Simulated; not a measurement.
**Ca3BiPt2: one candidate structure**

Where does Ca3BiPt2 go from the start given, LaAl3Pd2 type (P6/mmm, No. 191)?

Computed with an electronic-structure code (DFT PBE, scalar-relativistic, plane waves, PAW, unless a step's input says otherwise).

### 1 Starting point

Symmetry: P6/mmm, No. 191, hexagonal system. The conventional cell has a = 6.033 Å, b = 6.033 Å, c = 4.630 Å, α = 90.00°, β = 90.00°, γ = 120.00°. Around Ca (site symmetry mmm) lie 4 Pt at 2.90 Å and 4 Ca at 3.02 Å. Around Bi (site symmetry 6/mmm) lie 6 Pt at 3.48 Å and 12 Ca at 3.80 Å. Pt (site symmetry -6m2) is surrounded by 6 Ca at 2.90 Å and 3 Bi at 3.48 Å and 3 Pt at 3.48 Å.

Structure file:

```
CELL_PARAMETERS angstrom
6.03317 0.00000 0.00000
-3.01659 5.22488 0.00000
0.00000 0.00000 4.62955
ATOMIC_POSITIONS crystal
Ca 0.50000 0.00000 0.50000
Ca 0.50000 0.50000 0.50000
Ca 0.00000 0.50000 0.50000
Bi 0.00000 0.00000 0.00000
Pt 0.33333 0.66667 0.00000
Pt 0.66667 0.33333 0.00000
```

### 2 Probe: one point at the start

input.yaml reads:

```yaml
crystal:
  lattice:
    - [6.0331737717, 0.0, 0.0]
    - [-3.0165868858, 5.2248817518, 0.0]
    - [0.0, 0.0, 4.6295474128]
  atoms:
    - { symbol: Ca, position: [0.5, 0.0, 0.5] }
    - { symbol: Ca, position: [0.5, 0.5, 0.5] }
    - { symbol: Ca, position: [0.0, 0.5, 0.5] }
    - { symbol: Bi, position: [0.0, 0.0, 0.0] }
    - { symbol: Pt, position: [0.3333333333, 0.6666666667, 0.0] }
    - { symbol: Pt, position: [0.6666666667, 0.3333333333, 0.0] }
basis:
  ecutwfc: 420
kpoints:
  mp_grid: { grid: [6, 6, 4] }
hamiltonian:
  xc: pbe
scf:
  occupations: { method: gaussian, width: 0.1 }
  lower_state_search: "off"
output:
  forces: true
  stress: true
  eigenvalues: true
```

Command:

```sh
> dft run input.yaml --threads 1 --pin off --max-ram 2560MiB --backend cpu --events-out ev --progress --plain --runs-dir out
```

Log, cut to the lines that bear on the results:

```text
[...]
SCF converged after 8 iterations
Free energy (F): -42894.346602 eV
[...]
E sigma→0 (E₀):  -42894.334105 eV
Entropy (-TS):   -0.024992 eV (-4.165 meV/atom)
Fermi energy:    11.772162 eV
[...]
--- Forces (eV/Å), atoms counted from 1 ---
  atom   1  Ca    -0.00000000     0.00000000     0.00000000
  atom   2  Ca    -0.00000000     0.00000000     0.00000000
  atom   3  Ca    -0.00000000    -0.00000000     0.00000000
  atom   4  Bi     0.00000000    -0.00000000     0.00000000
  atom   5  Pt    -0.00000000    -0.00000000     0.00000000
  atom   6  Pt     0.00000000     0.00000000     0.00000000
[...]
--- Stress (GPa, compression-positive) ---
        7.533990       0.000000       0.000000
        0.000000       7.533990       0.000000
        0.000000       0.000000      -3.458949
  P = ⅓ Tr σ = 3.8697 GPa (38.697 kbar)
--- Band table (eV; the first three rows and the last of 21) ---
[...]
```

Wall time 7.7 s (1 thread of Arm Neoverse V2, shared host); peak memory 0.45 GiB.

From the probe: pressure 3.9 GPa, largest force 0.00 eV/Å, gap on this mesh none (metal). The gap decides the next run's mesh: 6×6×8 points.

[end of part 1 of 3]
